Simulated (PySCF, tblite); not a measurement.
# C6H9FO2Si: geometry, infrared bands and NMR shifts

Aim: predict the infrared bands and NMR shifts of C6H9FO2Si (`CO[Si@@H]1CC(C(C)=O)=C1F`).

Programs: tblite 0.8.0 and PySCF 2.14.0, with density-fitted response routines of our own. Each step states its level of theory. These are calculated values for one molecule in the gas phase, unless marked as measured. Atoms are numbered from 0 throughout.

### 1 The molecule as given

19 atoms, charge 0, multiplicity 1; geometry from: force field or distance geometry start.

Bonds of the start (Å): C0–O1 1.42, O1–Si2 1.66, Si2–C3 1.88, C3–C4 1.54, C4–C5 1.50, C5–C6 1.51, C5–O7 1.22, C4–C8 1.35, C8–F9 1.35, C8–Si2 1.87, C0–H10 1.10, C0–H11 1.09, C0–H12 1.08, Si2–H13 1.48, C3–H14 1.10, C3–H15 1.08, C6–H16 1.10, C6–H17 1.10, C6–H18 1.09.

### 2 Relaxing the molecule with GFN2-xTB

The job: settings as JSON, then the geometry in Å.

```
{"job": {"kind": "relax", "xc": "GFN2-xTB", "basis": "xTB"}, "charge": 0, "multiplicity": 1}
C      3.318000     1.008900     0.097400
O      2.633700    -0.175700    -0.288500
Si     1.346900    -0.678700     0.625000
C      0.072200    -1.771900    -0.226400
C     -0.931800    -0.612000    -0.146300
C     -2.352000    -0.540300    -0.628500
C     -3.066000     0.778500    -0.452400
O     -2.923900    -1.489500    -1.134400
C     -0.202700     0.360700     0.444300
F     -0.491300     1.633000     0.796600
H      2.643100     1.879600     0.026300
H      3.720700     0.929300     1.111400
H      4.136500     1.168600    -0.585300
H      1.689200    -1.007900     2.024000
H     -0.199500    -2.658500     0.365200
H      0.358100    -2.100000    -1.211600
H     -3.129900     1.030800     0.616400
H     -4.084100     0.686300    -0.845800
H     -2.547100     1.568000    -0.991600
```

Started as:

```
$ OMP_NUM_THREADS=1 python probes_run.py task.json out
```

One launch serves the whole session: the jobs run in the order shown.

Output:

```text
step      E/eV     max force
  0    -870.68963    1.598
  1    -870.75318    0.625
  2    -870.77779    0.557
  3    -870.80267    0.524
  4    -870.83241    0.332
  5    -870.84936    0.331
  6    -870.86594    0.289
  7    -870.87681    0.210
  8    -870.88361    0.158
  9    -870.88760    0.133
 10    -870.89073    0.139
 11    -870.89353    0.141
 12    -870.89620    0.181
 13    -870.89854    0.160
 14    -870.90060    0.120
 15    -870.90276    0.137
 16    -870.90512    0.116
 17    -870.90735    0.134
 18    -870.90933    0.115
 19    -870.91125    0.107
 20    -870.91354    0.130
 21    -870.91642    0.143
 22    -870.91962    0.134
 23    -870.92278    0.128
 24    -870.92627    0.152
 25    -870.93048    0.173
 26    -870.93474    0.157
 27    -870.93807    0.124
 28    -870.94020    0.124
 29    -870.94171    0.098
 30    -870.94312    0.085
 31    -870.94435    0.075
 32    -870.94521    0.068
 33    -870.94581    0.064
 34    -870.94630    0.059
 35    -870.94680    0.052
 36    -870.94734    0.067
 37    -870.94790    0.075
 38    -870.94850    0.067
 39    -870.94917    0.055
 40    -870.94988    0.065
 41    -870.95053    0.064
 42    -870.95101    0.052
 43    -870.95135    0.043
 44    -870.95165    0.044
 45    -870.95199    0.051
 46    -870.95241    0.050
 47    -870.95289    0.049
 48    -870.95347    0.056
 49    -870.95414    0.061
 50    -870.95487    0.067
 51    -870.95548    0.056
 52    -870.95591    0.040
 53    -870.95619    0.041
 54    -870.95644    0.038
 55    -870.95670    0.050
 56    -870.95703    0.057
 57    -870.95739    0.041
 58    -870.95779    0.051
 59    -870.95829    0.058
 60    -870.95893    0.069
 61    -870.95957    0.062
 62    -870.96002    0.041
 63    -870.96027    0.052
 64    -870.96048    0.038
 65    -870.96070    0.037
 66    -870.96094    0.030
 67    -870.96108    0.027
 68    -870.96119    0.031
 69    -870.96131    0.034
 70    -870.96148    0.029
 71    -870.96166    0.039
 72    -870.96180    0.037
 73    -870.96191    0.027
 74    -870.96204    0.028
 75    -870.96223    0.040
 76    -870.96244    0.044
 77    -870.96265    0.042
 78    -870.96285    0.037
 79    -870.96310    0.039
 80    -870.96342    0.065
 81    -870.96378    0.071
 82    -870.96408    0.051
 83    -870.96429    0.032
 84    -870.96447    0.036
 85    -870.96466    0.043
 86    -870.96487    0.044
 87    -870.96508    0.034
 88    -870.96527    0.033
 89    -870.96545    0.030
 90    -870.96563    0.032
 91    -870.96580    0.032
 92    -870.96592    0.026
 93    -870.96599    0.016
 94    -870.96605    0.025
 95    -870.96611    0.020
 96    -870.96621    0.020
 97    -870.96626    0.017
 98    -870.96632    0.017
 99    -870.96637    0.018
100    -870.96645    0.022
101    -870.96653    0.027
102    -870.96659    0.020
103    -870.96662    0.011
104    -870.96664    0.011
105    -870.96667    0.012
106    -870.96669    0.018
107    -870.96672    0.014
108    -870.96674    0.013
109    -870.96678    0.014
110    -870.96682    0.016
111    -870.96686    0.013
112    -870.96689    0.015
113    -870.96693    0.014
114    -870.96697    0.019
115    -870.96701    0.018
116    -870.96705    0.015
117    -870.96709    0.014
118    -870.96712    0.013
119    -870.96716    0.019
120    -870.96720    0.015
121    -870.96724    0.011
122    -870.96725    0.010
```

The steps of the relaxation: (not every step is listed)

```tsv
step	energy from step 0 (eV)	largest force (eV/Å)
0	0.0000	1.5976
1	-0.0636	0.6249
2	-0.0882	0.5569
3	-0.1130	0.5243
4	-0.1428	0.3317
5	-0.1597	0.3307
6	-0.1763	0.2893
7	-0.1872	0.2095
8	-0.1940	0.1579
18	-0.2197	0.1147
28	-0.2506	0.1235
38	-0.2589	0.0675
48	-0.2638	0.0557
58	-0.2682	0.0512
68	-0.2716	0.0311
78	-0.2732	0.0371
88	-0.2756	0.0334
98	-0.2767	0.0168
108	-0.2771	0.0130
117	-0.2775	0.0145
118	-0.2775	0.0127
119	-0.2775	0.0187
120	-0.2776	0.0151
121	-0.2776	0.0112
122	-0.2776	0.0097
```

Close pairs (by a distance rule), those that changed most:

```tsv
bond	before (Å)	after (Å)	change (Å)
O1–Si2	1.656	1.609	-0.048
Si2–C8	1.875	1.909	+0.034
C4–C5	1.502	1.468	-0.034
Si2–C3	1.883	1.910	+0.027
C3–C4	1.536	1.516	-0.020
C0–O1	1.421	1.401	-0.020
Si2–H13	1.477	1.458	-0.019
C3–H14	1.100	1.086	-0.014
```

The end geometry stands in the next job.

### 3 Infrared spectrum with GFN2-xTB

The job: settings as JSON, then the geometry in Å.

```
{"job": {"kind": "ir", "xc": "GFN2-xTB", "basis": "xTB"}, "charge": 0, "multiplicity": 1}
C      3.627993     0.859266     0.084975
O      2.553029     0.001875    -0.185871
Si     1.284699    -0.429984     0.704499
C      0.080840    -1.527789    -0.291515
C     -0.994553    -0.471013    -0.135413
C     -2.375103    -0.613190    -0.613814
C     -3.247982     0.605634    -0.451628
O     -2.776333    -1.649430    -1.099360
C     -0.363840     0.516023     0.526162
F     -0.893973     1.691120     0.921486
H      3.288153     1.895314     0.130122
H      4.101172     0.600202     1.033464
H      4.350824     0.750263    -0.723476
H      1.608859    -0.751144     2.089651
H     -0.211797    -2.475280     0.152264
H      0.324051    -1.715805    -1.334177
H     -3.354685     0.837763     0.606353
H     -4.227406     0.422045    -0.884501
H     -2.783752     1.463379    -0.933439
```

Output:

```text
mode    cm-1     km/mol
  1      39.9      5.83
  2      46.9      0.44
  3      73.3      1.41
  4      79.8      0.74
  5     128.8      5.91
  6     150.6      0.09
  7     160.4      9.91
  8     188.0      7.73
  9     231.4      5.84
 10     268.6      0.85
 11     292.6      8.90
 12     336.1      6.35
 13     421.5      1.55
 14     468.8     53.86
 15     525.7      8.17
 16     567.4    108.37
 17     601.0      6.31
 18     654.3     29.04
 19     675.1    115.34
 20     721.8     18.03
 21     762.7     56.91
 22     815.5     39.22
 23     845.6    122.57
 24     975.6     21.18
 25     983.6     20.07
 26    1058.5      3.90
 27    1097.3     38.45
 28    1122.4      2.06
 29    1126.8     56.98
 30    1137.9     97.26
 31    1166.4     72.29
 32    1173.6    364.54
 33    1293.5     97.32
 34    1367.0     34.29
 35    1409.4      2.39
 36    1455.2     14.62
 37    1457.7      8.13
 38    1458.5      1.65
 39    1472.3      7.76
 40    1476.3      4.05
 41    1622.4    146.55
 42    1717.1    315.41
 43    2297.1    291.15
 44    2969.9     25.50
 45    2978.5     33.28
 46    3001.2     15.66
 47    3010.2     21.91
 48    3023.3      7.71
 49    3029.9     17.63
 50    3034.0      3.60
 51    3057.0     19.42
```

Which atoms move in the most intense modes:

```tsv
cm⁻¹	km/mol	atoms
567	108.4	H13 62 %, Si2 11 %
675	115.3	H13 73 %
846	122.6	Si2 30 %, C8 20 %, C0 10 %
1174	364.5	O1 22 %, H14 13 %, H15 11 %
1294	97.3	C4 39 %, C5 28 %, C8 17 %
1622	146.6	C4 52 %, C8 43 %
1717	315.4	C5 61 %, O7 37 %
2297	291.1	H13 97 %
```

### 4 Shielding tensors: PBE0/pcSseg-1

Settings changed since step 3:

```diff
@@ -1,2 +1,2 @@
-{"job": {"kind": "ir", "xc": "GFN2-xTB", "basis": "xTB"}, "charge": 0, "multiplicity": 1}
+{"job": {"kind": "nmr", "xc": "PBE0", "basis": "pcSseg-1"}, "charge": 0, "multiplicity": 1}
 C      3.627993     0.859266     0.084975
```

Level: GIAO PBE0/pcSseg-1 NMR shielding, non-relativistic, gas phase.

Output:

```text
coarse grid: 16984 points
cycle   1  E = -772.8054547026  dE =  1.599e+00  |g| = 1.069e+00  |ddm| = 4.065e+00
cycle   2  E = -772.1685338012  dE =  6.369e-01  |g| = 2.069e+00  |ddm| = 3.599e+00
cycle   3  E = -773.0073241452  dE = -8.388e-01  |g| = 2.847e-01  |ddm| = 2.977e+00
cycle   4  E = -773.0230298761  dE = -1.571e-02  |g| = 1.136e-01  |ddm| = 3.795e-01
cycle   5  E = -773.0251022913  dE = -2.072e-03  |g| = 3.752e-02  |ddm| = 1.225e-01
cycle   6  E = -773.0253715441  dE = -2.693e-04  |g| = 8.784e-03  |ddm| = 3.654e-02
cycle   7  E = -773.0253866212  dE = -1.508e-05  |g| = 2.133e-03  |ddm| = 8.854e-03
cycle   8  E = -773.0253875096  dE = -8.884e-07  |g| = 7.953e-04  |ddm| = 2.937e-03
final grid: 161544 points
cycle   9  E = -773.1110621154  dE = -1.921e-05  |g| = 1.539e-02  |ddm| = 3.678e-02
cycle  10  E = -773.1109499682  dE =  1.121e-04  |g| = 2.879e-02  |ddm| = 3.624e-02
cycle  11  E = -773.1111058958  dE = -1.559e-04  |g| = 3.320e-03  |ddm| = 2.716e-02
cycle  12  E = -773.1111080495  dE = -2.154e-06  |g| = 4.992e-04  |ddm| = 3.092e-03
cycle  13  E = -773.1111080861  dE = -3.655e-08  |g| = 2.042e-04  |ddm| = 5.512e-04
cycle  14  E = -773.1111080941  dE = -8.068e-09  |g| = 3.373e-05  |ddm| = 1.969e-04
cycle  15  E = -773.1111080943  dE = -1.639e-10  |g| = 2.120e-05  |ddm| = 5.282e-05
converged SCF energy = -773.1111080943

GIAO shielding tensors (ppm)
atom      isotropic    diamagn.    paramagn.     s11        s22        s33       span
  0 C      132.143     239.931    -107.787    105.195    105.955    185.280     80.084
  1 O      312.556     399.218     -86.662    248.909    336.858    351.900    102.991
  2 Si     364.521     882.026    -517.505    323.425    354.865    415.272     91.847
  3 C      172.394     255.785     -83.392    162.611    168.574    185.996     23.386
  4 C       46.903     273.150    -226.247    -55.630     77.989    118.349    173.979
  5 C      -10.206     243.825    -254.031   -100.923    -32.495    102.801    203.724
  6 C      152.136     253.224    -101.088    133.475    135.398    187.536     54.060
  7 O     -347.641     398.262    -745.902   -991.507   -392.740    341.325   1332.831
  8 C        2.500     256.328    -253.827    -79.864     24.495     62.870    142.734
  9 F      235.104     477.627    -242.523    116.795    207.424    381.092    264.297
 10 H       27.694      28.450      -0.756     23.156     25.958     33.968     10.812
 11 H       27.818      26.324       1.493     23.927     25.513     34.013     10.086
 12 H       27.532      26.266       1.266     23.246     25.272     34.079     10.833
 13 H       26.268      30.367      -4.099     23.062     24.640     31.103      8.041
 14 H       30.125      32.663      -2.538     26.370     27.731     36.274      9.904
 15 H       30.164      33.496      -3.332     26.731     27.776     35.984      9.253
 16 H       29.111      30.234      -1.123     25.675     29.743     31.915      6.240
 17 H       29.514      27.033       2.481     25.983     27.740     34.818      8.836
 18 H       29.112      31.358      -2.246     25.773     29.940     31.623      5.850
```

Run time: 51 s. Hardware: 1 thread of Arm Neoverse V1, shared host; peak memory 1.1 GiB.

Shifts follow as δ = σ(reference) − σ, with reference shieldings (ppm) from runs at the same level and on the same kind of geometry: 1H TMS 31.72, 13C TMS 186.9, 29Si TMS 349.2, 19F CFCl3 170.9, 17O H2O 336.1. The references are single molecules in the gas phase, so shifts against H2O, NH3 or PH3 are not on the usual liquid scales. Atoms listed in one row are averaged.

```tsv
atoms	environment	σ (ppm)	δ (ppm)	δ scaled to CDCl3
C5	ketone carbonyl carbon	-10.2	197.1	190.5
C8	β carbon of a C=C–C=O unit	2.5	184.4	178.1
C4	α carbon of a C=C–C=O unit	46.9	140.0	134.7
C0	methyl carbon bonded to O	132.1	54.8	51.6
C6	methyl carbon α to a carbonyl	152.1	34.8	32.0
C3	allylic sp3 CH2 bonded to Si	172.4	14.5	12.3
H13	hydrogen on a silicon bonded to 2 C, O, in a 4-membered ring	26.27	5.45	–
H10, H11, H12	hydrogen on a methyl carbon bonded to O	27.68	4.04	3.91
H16, H17, H18	hydrogen on a methyl carbon α to a carbonyl	29.25	2.47	2.44
H14	hydrogen on an allylic sp3 CH2 bonded to Si	30.13	1.59	1.61
H15	hydrogen on an allylic sp3 CH2 bonded to Si	30.16	1.55	1.57
O7	ketone oxygen	-347.6	683.7	–
O1	oxygen bonded to C, Si	312.6	23.5	–
Si2	silicon bonded to 2 C, O, H, in a 4-membered ring	364.5	-15.4	–
F9	vinylic fluorine	235.1	-64.2	–
```

The scaled column applies a straight-line fit of computed shieldings to shifts measured in CDCl3, and one for carbons that bear F (root-mean-square error 0.16 ppm for H, 1.9 ppm for C).

Charges from the same density, by scheme (e):

```tsv
atoms	Mulliken	IAO	Hirshfeld	ESP fit
C0	0.00	-0.20	-0.03	-0.19
O1	-0.62	-0.62	-0.22	-0.35
Si2	0.97	1.12	0.43	0.79
C3	-0.40	-0.54	-0.17	-0.75
C4	-0.35	-0.08	-0.03	-0.04
C5	0.25	0.37	0.16	0.74
C6	-0.25	-0.48	-0.13	-0.70
O7	-0.35	-0.41	-0.24	-0.50
C8	0.06	-0.01	-0.01	-0.07
F9	-0.27	-0.26	-0.08	-0.15
```

Mayer bond orders: C0–O1 0.87, O1–Si2 1.06, Si2–C3 0.90, C3–C4 1.01, C4–C5 0.95, C5–C6 1.05, C5–O7 2.02, C4–C8 1.64, C8–F9 0.94, C8–Si2 0.83.

Ring of atoms Si2, C3, C4, C8: NICS(0) -8.3, NICS(1) -3.9, NICS(1)zz 0.0 ppm.

### 5 Summary of results

```
                                                              quantity                                      value
                             strongest single infrared mode (GFN2-xTB)                      1174 cm⁻¹, 365 km/mol
                                          zero-point energy (GFN2-xTB)                              85.8 kcal/mol
                                13C shifts against TMS (PBE0/pcSseg-1)  197.1, 184.4, 140.0, 54.8, 34.8, 14.5 ppm
1H shifts against TMS (PBE0/pcSseg-1, means over atoms taken as alike)           5.45, 4.04, 2.47, 1.59, 1.55 ppm
                                17O shifts against H2O (PBE0/pcSseg-1)                            683.7, 23.5 ppm
                               29Si shifts against TMS (PBE0/pcSseg-1)                                  -15.4 ppm
                              19F shifts against CFCl3 (PBE0/pcSseg-1)                                  -64.2 ppm
```

In words: The optimisation took 122 steps and gained 0.278 eV; among the bonded pairs, O1–Si2 changed most, from 1.656 to 1.609 Å. All 51 modes are real, so the xTB geometry is a minimum. The strongest single mode, at 1174 cm⁻¹, has its largest shares on O1, H14 and H15 (the list is cut at 3 atoms). Unscaled tight-binding wavenumbers are off by several per cent, some by more. Its intensities can rank the bands wrongly. The most deshielded carbon is C5 (ketone carbonyl carbon), at 197.1 ppm: the double bond to the heteroatom, with no lone-pair donor beside it, deshields it most. At PBE0/pcSseg-1: Shielding is most anisotropic at O7 (span 1333 ppm, paramagnetic term -746 ppm).
